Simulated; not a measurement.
# Ba5Au: the cost of one run

Computed with an electronic-structure code (DFT PBEsol, scalar-relativistic, plane waves, PAW, unless a step's input says otherwise).

## (1) The system as given

The structure is cubic, space group F-43m (No. 216). Conventional cell: a = 6.072 Å, b = 6.072 Å, c = 6.072 Å, α = 90.00°, β = 90.00°, γ = 90.00°. Around Be (site symmetry 3m) lie 6 Be at 2.14 to 2.15 Å. Be (site symmetry -43m) has 12 Be at 2.52 Å and 4 Au at 2.63 Å as nearest neighbours. Around Au (site symmetry -43m) lie 16 Be at 2.52 to 2.63 Å.

As a file:

```xyz
6
Lattice="0.0000 3.0361 3.0361 3.0361 0.0000 3.0361 3.0361 3.0361 0.0000" Properties=species:S:1:pos:R:3 pbc="T T T"
Be    3.7936    2.2786    3.7936
Be    3.7936    3.7936    2.2786
Be    2.2786    2.2786    2.2786
Be    2.2786    3.7936    3.7936
Be    4.5541    4.5541    4.5541
Au    0.0000    0.0000    0.0000
```

This cell was relaxed beforehand with the same method: volume 9.33 Å³/atom, gap on the mesh none (metal).

## (2) The substitution Be → Ba

Ba5Au starts from the relaxed positions of Be5Au, with all lengths scaled by 1.584, a guess from tabulated radii.

## (3) Probe: one point at the start (Ba5Au)

input.yaml

```yaml
crystal:
  lattice:
    - [0.0, 4.8085861239, 4.8085861239]
    - [4.8085861239, 0.0, 4.8085861239]
    - [4.8085861239, 4.8085861239, 0.0]
  atoms:
    - { symbol: Ba, position: [0.3752511076, 0.8742466773, 0.3752511076] }
    - { symbol: Ba, position: [0.3752511076, 0.3752511076, 0.8742466773] }
    - { symbol: Ba, position: [0.3752511076, 0.3752511076, 0.3752511076] }
    - { symbol: Ba, position: [0.8742466773, 0.3752511076, 0.3752511076] }
    - { symbol: Ba, position: [0.75, 0.75, 0.75] }
    - { symbol: Au, position: [0.0, 0.0, 0.0] }
basis:
  ecutwfc: 420
kpoints:
  mp_grid: { grid: [4, 4, 4] }
hamiltonian:
  xc: pbesol
scf:
  occupations: { method: gaussian, width: 0.1 }
output:
  forces: true
  stress: true
  eigenvalues: true
```

The run is started by

```
$ dft run input.yaml --threads 1 --pin off --max-ram 2560MiB --backend cpu --events-out ev --progress --plain --runs-dir out
```

**Question.** How long does this run take on 1 thread of Arm Neoverse V1, shared host, and how much memory does it need?

About 7.5 s, with a peak of 0.41 GiB.
